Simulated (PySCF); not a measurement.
# C₄H₂F₃−: diradical character

Wanted: diradical character for C₄H₂F₃− (`FC(F)(F)C1=C[CH-]1`).

Computed with PySCF 2.14.0 and routines of our own; the level stands in each step. Atoms count from 0.

### Step 1. The system as given

9 atoms, charge -1, high-spin multiplicity 1; geometry from: distance geometry.

### Step 2. Optimising the geometry at PBE0-D3(BJ)/def2-SVP, multiplicity 1 (broken symmetry allowed)

Job settings and geometry (Å):

```
{"job": {"kind": "geom", "xc": "PBE0", "basis": "def2-SVP", "d3": "d3bj", "grid": 1, "mult": 1, "bs": true}, "charge": -1, "multiplicity": 1}
C      1.382600     0.748200    -0.083600
C      1.350400    -0.703800     0.069100
C      0.178700    -0.080100     0.003500
C     -1.313600    -0.047900     0.000000
F     -1.850900    -1.315200     0.133200
F     -1.773000     0.569600    -1.163300
F     -1.718200     0.765100     1.057600
H      1.865200     1.714000    -0.185200
H      1.878700    -1.650000     0.168700
```

Started as:

```console
$ OMP_NUM_THREADS=1 python exch_run.py task.json out
```

This one command runs all jobs of the session in turn.

The log of the run:

```text
step   0  E = -452.14322034  max force = 0.129190
step   1  E = -452.16968517  max force = 0.055662
step   2  E = -452.17556139  max force = 0.015828
step   3  E = -452.17794045  max force = 0.010039
step   4  E = -452.17826661  max force = 0.004660
step   5  E = -452.17836173  max force = 0.003474
step   6  E = -452.17842180  max force = 0.002138
step   7  E = -452.17846674  max force = 0.003402
step   8  E = -452.17852231  max force = 0.003788
step   9  E = -452.17863453  max force = 0.005444
step  10  E = -452.17879764  max force = 0.009484
step  11  E = -452.17908900  max force = 0.016661
step  12  E = -452.18001675  max force = 0.018288
step  13  E = -452.18389086  max force = 0.051137
step  14  E = -452.18357709  max force = 0.117763
step  15  E = -452.19163165  max force = 0.055476
step  16  E = -452.19762865  max force = 0.055185
step  17  E = -452.21318787  max force = 0.029429
step  18  E = -452.20746234  max force = 0.028738
step  19  E = -452.21565556  max force = 0.016546
step  20  E = -452.21631606  max force = 0.015198
step  21  E = -452.21533602  max force = 0.014960
step  22  E = -452.21724091  max force = 0.010518
step  23  E = -452.21821218  max force = 0.004091
step  24  E = -452.21851227  max force = 0.002835
step  25  E = -452.21879703  max force = 0.002299
step  26  E = -452.21886412  max force = 0.001513
step  27  E = -452.21888043  max force = 0.000443
step  28  E = -452.21888261  max force = 0.000224
optimisation converged
```

It took 2.7 min on 1 thread of Arm Neoverse V2, shared host; peak memory 0.45 GiB.

Relaxation path: (the energy doesn't fall at every step)

```csv
step,energy from step 0 (eV),largest force component (eV/Å)
0,0.0000,6.6432
1,-0.7201,2.8623
2,-0.8800,0.8139
3,-0.9448,0.5162
4,-0.9537,0.2396
5,-0.9562,0.1786
6,-0.9579,0.1099
7,-0.9591,0.1749
8,-0.9606,0.1948
9,-0.9637,0.2799
10,-0.9681,0.4877
11,-0.9760,0.8567
12,-1.0013,0.9404
13,-1.1067,2.6296
14,-1.0982,6.0556
15,-1.3173,2.8527
16,-1.4805,2.8377
17,-1.9039,1.5133
18,-1.7481,1.4778
19,-1.9711,0.8508
20,-1.9890,0.7815
21,-1.9624,0.7693
22,-2.0142,0.5409
23,-2.0406,0.2104
24,-2.0488,0.1458
25,-2.0565,0.1182
26,-2.0584,0.0778
27,-2.0588,0.0228
28,-2.0589,0.0115
```

Distances of close pairs at the start and the end, largest changes first:

```csv
bond,before (Å),after (Å),change (Å)
C1–C2,1.329,1.542,+0.213
C0–C1,1.460,1.298,-0.162
C0–C2,1.464,1.541,+0.077
C3–F5,1.395,1.364,-0.031
C2–C3,1.493,1.472,-0.021
C3–F4,1.383,1.364,-0.019
C0–H7,1.084,1.093,+0.009
C1–H8,1.088,1.093,+0.005
```

The end geometry stands in the next job.

```csv
at the end point,value
point group (found at 0.08 Å tolerance),Cs
⟨S²⟩,0.000
```

### Step 3. Geometry optimisation at PBE0-D3(BJ)/def2-SVP, multiplicity 3

Job settings and geometry (Å):

```
{"job": {"kind": "geom", "xc": "PBE0", "basis": "def2-SVP", "d3": "d3bj", "grid": 1, "mult": 3, "from_first": true}, "charge": -1, "multiplicity": 3}
C      1.182381     0.741470    -0.118095
C      1.280283    -0.483574     0.301136
C      0.181514    -0.242696    -0.753519
C     -1.160991    -0.146685    -0.158335
F     -1.817918    -1.342062    -0.137822
F     -1.983385     0.695668    -0.846331
F     -1.295751     0.300158     1.157976
H      1.687887     1.705462    -0.219536
H      1.925880    -1.227840     0.774526
```

The log of the run:

```text
step   0  E = -452.15028750  max force = 0.139769
step   1  E = -452.18708050  max force = 0.033332
step   2  E = -452.19765306  max force = 0.011833
step   3  E = -452.20458986  max force = 0.041046
step   4  E = -452.20646427  max force = 0.007691
step   5  E = -452.20765037  max force = 0.007446
step   6  E = -452.20791011  max force = 0.002491
step   7  E = -452.20795066  max force = 0.001097
step   8  E = -452.20796044  max force = 0.000828
step   9  E = -452.20796678  max force = 0.001543
step  10  E = -452.20797687  max force = 0.002230
step  11  E = -452.20798084  max force = 0.002085
step  12  E = -452.20798182  max force = 0.001242
step  13  E = -452.20799393  max force = 0.000882
step  14  E = -452.20800299  max force = 0.000741
step  15  E = -452.20800923  max force = 0.000739
step  16  E = -452.20801044  max force = 0.000380
optimisation converged
```

Wall time 83 s (1 thread of Arm Neoverse V2, shared host); peak memory 0.46 GiB.

The steps of the relaxation:

```csv
step,energy from step 0 (eV),largest force component (eV/Å)
0,0.0000,7.1872
1,-1.0012,1.7140
2,-1.2889,0.6085
3,-1.4776,2.1107
4,-1.5286,0.3955
5,-1.5609,0.3829
6,-1.5680,0.1281
7,-1.5691,0.0564
8,-1.5694,0.0426
9,-1.5695,0.0793
10,-1.5698,0.1147
11,-1.5699,0.1072
12,-1.5699,0.0639
13,-1.5703,0.0454
14,-1.5705,0.0381
15,-1.5707,0.0380
16,-1.5707,0.0195
```

Distances of close pairs at the start and the end, largest changes first:

```csv
bond,before (Å),after (Å),change (Å)
C0–C1,1.298,1.461,+0.162
C1–C2,1.542,1.441,-0.101
C0–C2,1.541,1.441,-0.100
C3–F6,1.397,1.371,-0.025
C2–C3,1.472,1.450,-0.022
C1–H8,1.093,1.106,+0.013
C0–H7,1.093,1.106,+0.013
C3–F5,1.364,1.361,-0.003
```

Where it ended (Å):

```csv
atom,x (Å),y (Å),z (Å)
C0,1.16125,0.96962,0.02395
C1,1.37845,-0.39859,0.48661
C2,0.18848,-0.05748,-0.25116
C3,-1.23310,-0.19548,-0.00346
F4,-1.68535,-1.46972,-0.16344
F5,-1.99708,0.56508,-0.83368
F6,-1.66399,0.15222,1.25126
H7,1.70898,1.58221,-0.71661
H8,2.14226,-1.14798,0.20654
```

```csv
at the end point,value
point group (found at 0.08 Å tolerance),Cs
⟨S²⟩,2.007
```

### Step 4. Diradical character (C4H2F3− (triplet)): CASSCF and SC-NEVPT2/def2-SVP (2,2), geometry of multiplicity 1

Settings changed since step 3:

```diff
@@ -1,2 +1,2 @@
-{"job": {"kind": "geom", "xc": "PBE0", "basis": "def2-SVP", "d3": "d3bj", "grid": 1, "mult": 3, "from_first": true}, "charge": -1, "multiplicity": 3}
+{"job": {"kind": "cas", "basis": "def2-SVP", "active": "magnetic"}, "charge": -1, "high_spin_multiplicity": 3}
 C      1.182381     0.741470    -0.118095
```

Method: CASSCF and SC-NEVPT2/def2-SVP spin states, gas phase.

The log of the run:

```text
start orbitals: natural orbitals of the high-spin HF determinant (converged)
active space: 2 electrons in 2 orbitals, 26 closed; orbitals optimised for multiplicities 3 1
macro   0  E = -450.3718267961  dE =  0.000e+00  |g| = 3.960e-01
macro   1  E = -450.3849944347  dE = -1.317e-02  |g| = 1.973e-01
macro   2  E = -450.3900651100  dE = -5.071e-03  |g| = 4.791e-02
macro   3  E = -450.3931781305  dE = -3.113e-03  |g| = 8.498e-02
macro   4  E = -450.3956181788  dE = -2.440e-03  |g| = 1.092e-01
macro   5  E = -450.3967031511  dE = -1.085e-03  |g| = 5.496e-02
macro   6  E = -450.3971239274  dE = -4.208e-04  |g| = 1.873e-02
macro   7  E = -450.3971626043  dE = -3.868e-05  |g| = 7.179e-03
macro   8  E = -450.3971729502  dE = -1.035e-05  |g| = 2.675e-03
macro   9  E = -450.3971752974  dE = -2.347e-06  |g| = 2.181e-03
macro  10  E = -450.3971761107  dE = -8.132e-07  |g| = 7.913e-04
macro  11  E = -450.3971762011  dE = -9.040e-08  |g| = 3.112e-04
macro  12  E = -450.3971762182  dE = -1.710e-08  |g| = 1.408e-04
CASSCF converged, mean energy = -450.3971762182
2S+1 = 3  root 0  E(CAS) = -450.34716089  E(NEVPT2) = -451.40020269  occupations 1.000 1.000
2S+1 = 1  root 0  E(CAS) = -450.44719155  E(NEVPT2) = -451.51129065  occupations 1.897 0.103
2S+1 = 1  root 1  E(CAS) = -450.15972915  E(NEVPT2) = -451.37249984  occupations 1.002 0.998
2S+1 = 1  root 2  E(CAS) = -450.02309684  E(NEVPT2) = -451.22142201  occupations 1.897 0.103
D(spin-spin) = -0.2932 cm-1, E/D = 0.042
D(spin-orbit) = 0.0000 cm-1, D(total) = -0.2932 cm-1, E/D = 0.042
```

It took 4 s on 1 thread of Arm Neoverse V2, shared host; peak memory 0.46 GiB.

Key values:

```csv
quantity,value
low less high spin (NEVPT2),-69.7 kcal/mol
diradical index y0,0.10
zero-field D,-0.293 cm⁻¹
```

Mulliken spin populations of the high-spin state:

```csv
atom,value (e)
C0,0.88
C1,0.88
C2,0.18
C3,0.03
F4,0.00
F5,0.00
F6,0.00
H7,0.01
H8,0.01
```

### Step 5. Diradical character (C4H2F3− (triplet)): CASSCF and SC-NEVPT2/def2-SVP (4,4), geometry of multiplicity 1

Settings changed since step 4:

```diff
@@ -1,2 +1,2 @@
-{"job": {"kind": "cas", "basis": "def2-SVP", "active": "magnetic"}, "charge": -1, "high_spin_multiplicity": 3}
+{"job": {"kind": "cas", "basis": "def2-SVP", "active": "natural", "max": 4, "thr": 0.006, "orbitals": "high"}, "charge": -1, "high_spin_multiplicity": 3}
 C      1.182381     0.741470    -0.118095
```

Method: CASSCF and SC-NEVPT2/def2-SVP spin states, gas phase.

The log of the run:

```text
start orbitals: natural orbitals of the high-spin HF determinant (converged)
active space: 4 electrons in 4 orbitals, 25 closed; orbitals optimised for multiplicities 3
macro   0  E = -450.3719526766  dE =  0.000e+00  |g| = 2.212e-02
macro   1  E = -450.3722987602  dE = -3.461e-04  |g| = 1.084e-02
macro   2  E = -450.3726414457  dE = -3.427e-04  |g| = 1.111e-02
macro   3  E = -450.3727399386  dE = -9.849e-05  |g| = 9.672e-03
macro   4  E = -450.3729010501  dE = -1.611e-04  |g| = 6.998e-03
macro   5  E = -450.3729420843  dE = -4.103e-05  |g| = 5.318e-03
macro   6  E = -450.3729755963  dE = -3.351e-05  |g| = 3.392e-03
macro   7  E = -450.3729809343  dE = -5.338e-06  |g| = 2.209e-03
macro   8  E = -450.3729831553  dE = -2.221e-06  |g| = 1.001e-03
macro   9  E = -450.3729836166  dE = -4.613e-07  |g| = 5.855e-04
macro  10  E = -450.3729837859  dE = -1.693e-07  |g| = 2.648e-04
macro  11  E = -450.3729838333  dE = -4.740e-08  |g| = 1.534e-04
CASSCF converged, mean energy = -450.3729838333
2S+1 = 3  root 0  E(CAS) = -450.37298383  E(NEVPT2) = -451.42188630  occupations 1.987 1.000 1.000 0.013
2S+1 = 3  root 1  E(CAS) = -450.17071466  E(NEVPT2) = -451.26399196  occupations 1.961 1.016 1.000 0.024
2S+1 = 1  root 0  E(CAS) = -450.42699062  E(NEVPT2) = -451.50572136  occupations 1.992 1.895 0.104 0.009
2S+1 = 1  root 1  E(CAS) = -450.31820599  E(NEVPT2) = -451.39234737  occupations 1.999 1.002 0.998 0.001
2S+1 = 1  root 2  E(CAS) = -450.12261490  E(NEVPT2) = -451.23737318  occupations 1.939 1.837 0.222 0.002
D(spin-spin) = 0.1237 cm-1, E/D = 0.305
D(spin-orbit) = 0.0000 cm-1, D(total) = 0.1237 cm-1, E/D = 0.305
```

Wall time 2.5 s (1 thread of Arm Neoverse V2, shared host); peak memory 0.46 GiB.

J and the spin gap of this run are not to be taken as properties: the orbitals were optimised for multiplicity 3 alone, so the other state lies too high.

### Step 6. Diradical character (C₄H₂F₃− (triplet)): HF/def2-SVP, geometry of multiplicity 1

Settings changed since step 5:

```diff
@@ -1,2 +1,2 @@
-{"job": {"kind": "cas", "basis": "def2-SVP", "active": "natural", "max": 4, "thr": 0.006, "orbitals": "high"}, "charge": -1, "high_spin_multiplicity": 3}
+{"job": {"kind": "bs", "xc": "HF", "basis": "def2-SVP", "rks": true, "grid": 1}, "charge": -1, "high_spin_multiplicity": 3}
 C      1.182381     0.741470    -0.118095
```

With the program's defaults for keys left out, this is: HF/def2-SVP high-spin, broken-symmetry and restricted single points, gas phase.

The log of the run:

```text
high-spin state, multiplicity 3
final grid: 90392 points
cycle   1  E = -450.1643831768  dE =  1.451e+00  |g| = 6.674e-01  |ddm| = 2.564e+00
cycle   2  E = -450.3054345381  dE = -1.411e-01  |g| = 4.091e-01  |ddm| = 8.609e-01
cycle   3  E = -450.3662401413  dE = -6.081e-02  |g| = 6.203e-02  |ddm| = 3.801e-01
cycle   4  E = -450.3697868902  dE = -3.547e-03  |g| = 2.214e-02  |ddm| = 1.384e-01
cycle   5  E = -450.3702468843  dE = -4.600e-04  |g| = 9.206e-03  |ddm| = 4.915e-02
cycle   6  E = -450.3703636590  dE = -1.168e-04  |g| = 4.162e-03  |ddm| = 2.787e-02
cycle   7  E = -450.3703989197  dE = -3.526e-05  |g| = 1.922e-03  |ddm| = 1.624e-02
cycle   8  E = -450.3704084014  dE = -9.482e-06  |g| = 8.820e-04  |ddm| = 7.476e-03
cycle   9  E = -450.3704110548  dE = -2.653e-06  |g| = 5.646e-04  |ddm| = 3.592e-03
cycle  10  E = -450.3704123951  dE = -1.340e-06  |g| = 4.283e-04  |ddm| = 2.394e-03
cycle  11  E = -450.3704135798  dE = -1.185e-06  |g| = 2.733e-04  |ddm| = 2.948e-03
cycle  12  E = -450.3704141443  dE = -5.645e-07  |g| = 1.615e-04  |ddm| = 2.355e-03
cycle  13  E = -450.3704143159  dE = -1.716e-07  |g| = 7.969e-05  |ddm| = 1.644e-03
cycle  14  E = -450.3704143345  dE = -1.865e-08  |g| = 4.891e-05  |ddm| = 4.479e-04
cycle  15  E = -450.3704143448  dE = -1.026e-08  |g| = 2.632e-05  |ddm| = 5.245e-04
cycle  16  E = -450.3704143467  dE = -1.935e-09  |g| = 1.287e-05  |ddm| = 1.972e-04
converged SCF energy = -450.3704143467

broken-symmetry state, M_S = 0, start: spins of the second site flipped
final grid: 41568 points
cycle   1  E = -450.3377561999  dE = -1.890e-02  |g| = 5.962e-02  |ddm| = 3.217e-01
cycle   2  E = -450.3445287403  dE = -6.773e-03  |g| = 3.600e-02  |ddm| = 1.688e-01
cycle   3  E = -450.3484352056  dE = -3.906e-03  |g| = 2.360e-02  |ddm| = 1.218e-01
cycle   4  E = -450.3500778422  dE = -1.643e-03  |g| = 1.161e-02  |ddm| = 1.045e-01
cycle   5  E = -450.3505694808  dE = -4.916e-04  |g| = 7.630e-03  |ddm| = 5.778e-02
cycle   6  E = -450.3508260101  dE = -2.565e-04  |g| = 7.312e-03  |ddm| = 3.479e-02
cycle   7  E = -450.3509187201  dE = -9.271e-05  |g| = 7.551e-03  |ddm| = 1.211e-02
cycle   8  E = -450.3502595338  dE =  6.592e-04  |g| = 6.191e-03  |ddm| = 1.108e-01
cycle   9  E = -450.3500514849  dE =  2.080e-04  |g| = 3.750e-03  |ddm| = 7.550e-02
cycle  10  E = -450.3500078975  dE =  4.359e-05  |g| = 1.903e-03  |ddm| = 5.104e-02
cycle  11  E = -450.3500108856  dE = -2.988e-06  |g| = 6.817e-04  |ddm| = 2.533e-02
cycle  12  E = -450.3500117412  dE = -8.556e-07  |g| = 3.811e-04  |ddm| = 5.230e-03
cycle  13  E = -450.3500119969  dE = -2.557e-07  |g| = 1.972e-04  |ddm| = 2.715e-03
cycle  14  E = -450.3500120016  dE = -4.675e-09  |g| = 1.058e-04  |ddm| = 2.202e-03
cycle  15  E = -450.3500120118  dE = -1.018e-08  |g| = 7.901e-05  |ddm| = 6.359e-04
cycle  16  E = -450.3500120203  dE = -8.500e-09  |g| = 2.518e-05  |ddm| = 4.773e-04
converged SCF energy = -450.3500120203

<S^2> high spin = 2.0273, broken symmetry = 1.0332
E(HS) - E(BS) = -4477.79 cm-1
J_noodleman = 4477.79 cm-1
J_unprojected = 2238.90 cm-1
J_yamaguchi = 4504.28 cm-1

restricted closed-shell singlet
final grid: 41568 points
cycle   1  E = -450.4174315829  dE = -3.883e-02  |g| = 2.150e-01  |ddm| = 1.025e+00
cycle   2  E = -450.4255517170  dE = -8.120e-03  |g| = 1.156e-01  |ddm| = 4.592e-01
cycle   3  E = -450.4288778392  dE = -3.326e-03  |g| = 1.067e-02  |ddm| = 1.447e-01
cycle   4  E = -450.4289254822  dE = -4.764e-05  |g| = 4.884e-03  |ddm| = 2.300e-02
cycle   5  E = -450.4289369003  dE = -1.142e-05  |g| = 9.857e-04  |ddm| = 1.372e-02
cycle   6  E = -450.4289377935  dE = -8.931e-07  |g| = 2.781e-04  |ddm| = 4.312e-03
cycle   7  E = -450.4289378679  dE = -7.446e-08  |g| = 8.636e-05  |ddm| = 1.254e-03
cycle   8  E = -450.4289378749  dE = -6.941e-09  |g| = 3.587e-05  |ddm| = 2.587e-04
converged SCF energy = -450.4289378749
```

Wall time 2.5 s (1 thread of Arm Neoverse V2, shared host); peak memory 0.46 GiB.

J and the spin gap of this run are not to be taken as properties: a closed-shell solution lies below the broken-symmetry one.

From this job:

```csv
quantity,value
closed shell less high spin,-36.7 kcal/mol
```

### Step 7. Diradical character (C4H2F3− (triplet)): M06-2X/def2-SVP, geometry of multiplicity 1

Settings changed since step 6:

```diff
@@ -1,2 +1,2 @@
-{"job": {"kind": "bs", "xc": "HF", "basis": "def2-SVP", "rks": true, "grid": 1}, "charge": -1, "high_spin_multiplicity": 3}
+{"job": {"kind": "bs", "xc": "M06-2X", "basis": "def2-SVP", "rks": true, "grid": 2}, "charge": -1, "high_spin_multiplicity": 3}
 C      1.182381     0.741470    -0.118095
```

With the program's defaults for keys left out, this is: M06-2X/def2-SVP high-spin, broken-symmetry and restricted single points, gas phase.

The log of the run:

```text
high-spin state, multiplicity 3
final grid: 90392 points
cycle   1  E = -452.4344991199  dE = -2.004e-02  |g| = 7.961e-02  |ddm| = 5.281e-01
cycle   2  E = -452.4351725041  dE = -6.734e-04  |g| = 7.681e-02  |ddm| = 1.750e-01
cycle   3  E = -452.4373989555  dE = -2.226e-03  |g| = 1.035e-02  |ddm| = 7.359e-02
cycle   4  E = -452.4374512697  dE = -5.231e-05  |g| = 4.581e-03  |ddm| = 1.618e-02
cycle   5  E = -452.4374678529  dE = -1.658e-05  |g| = 2.470e-03  |ddm| = 1.169e-02
cycle   6  E = -452.4374719591  dE = -4.106e-06  |g| = 6.155e-04  |ddm| = 4.003e-03
cycle   7  E = -452.4374733387  dE = -1.380e-06  |g| = 3.621e-04  |ddm| = 3.220e-03
cycle   8  E = -452.4374737177  dE = -3.790e-07  |g| = 1.960e-04  |ddm| = 1.765e-03
cycle   9  E = -452.4374738691  dE = -1.514e-07  |g| = 9.733e-05  |ddm| = 1.341e-03
cycle  10  E = -452.4374738953  dE = -2.615e-08  |g| = 5.401e-05  |ddm| = 5.463e-04
cycle  11  E = -452.4374738996  dE = -4.374e-09  |g| = 1.490e-05  |ddm| = 2.160e-04
converged SCF energy = -452.4374738996

broken-symmetry state, M_S = 0, start: spins of the second site flipped
final grid: 90392 points
cycle   1  E = -452.4228726795  dE = -4.352e-03  |g| = 2.818e-02  |ddm| = 1.872e-01
cycle   2  E = -452.4240244215  dE = -1.152e-03  |g| = 2.127e-02  |ddm| = 9.764e-02
cycle   3  E = -452.4245376164  dE = -5.132e-04  |g| = 1.473e-02  |ddm| = 3.241e-02
cycle   4  E = -452.4250885848  dE = -5.510e-04  |g| = 4.960e-03  |ddm| = 6.597e-02
cycle   5  E = -452.4252173586  dE = -1.288e-04  |g| = 4.430e-03  |ddm| = 3.442e-02
cycle   6  E = -452.4254135294  dE = -1.962e-04  |g| = 6.921e-03  |ddm| = 3.848e-02
cycle   7  E = -452.4251411647  dE =  2.724e-04  |g| = 1.191e-03  |ddm| = 7.805e-02
cycle   8  E = -452.4251385154  dE =  2.649e-06  |g| = 5.624e-04  |ddm| = 7.828e-03
cycle   9  E = -452.4251384238  dE =  9.158e-08  |g| = 2.146e-04  |ddm| = 4.274e-03
cycle  10  E = -452.4251384227  dE =  1.150e-09  |g| = 9.889e-05  |ddm| = 1.830e-03
converged SCF energy = -452.4251384227

<S^2> high spin = 2.0060, broken symmetry = 1.0079
E(HS) - E(BS) = -2707.32 cm-1
J_noodleman = 2707.32 cm-1
J_unprojected = 1353.66 cm-1
J_yamaguchi = 2712.47 cm-1

restricted closed-shell singlet
final grid: 90392 points
cycle   1  E = -452.4792996424  dE = -1.149e-03  |g| = 3.923e-01  |ddm| = 1.321e+00
cycle   2  E = -452.4683398623  dE =  1.096e-02  |g| = 4.566e-01  |ddm| = 1.124e+00
cycle   3  E = -452.5196802313  dE = -5.134e-02  |g| = 2.356e-02  |ddm| = 5.460e-01
cycle   4  E = -452.5197693793  dE = -8.915e-05  |g| = 7.549e-03  |ddm| = 3.167e-02
cycle   5  E = -452.5197795976  dE = -1.022e-05  |g| = 1.256e-03  |ddm| = 1.036e-02
cycle   6  E = -452.5197800235  dE = -4.259e-07  |g| = 3.880e-04  |ddm| = 3.460e-03
cycle   7  E = -452.5197800719  dE = -4.843e-08  |g| = 1.658e-04  |ddm| = 1.219e-03
cycle   8  E = -452.5197800829  dE = -1.100e-08  |g| = 6.446e-05  |ddm| = 6.357e-04
cycle   9  E = -452.5197800844  dE = -1.502e-09  |g| = 2.532e-05  |ddm| = 2.195e-04
converged SCF energy = -452.5197800844
```

Wall time 24 s (1 thread of Arm Neoverse V2, shared host); peak memory 0.54 GiB.

J and the spin gap of this run are not to be taken as properties: a closed-shell solution lies below the broken-symmetry one.

In short:

```csv
quantity,value
closed shell less high spin,-51.6 kcal/mol
```

(Part 1 of 4 ends here.)
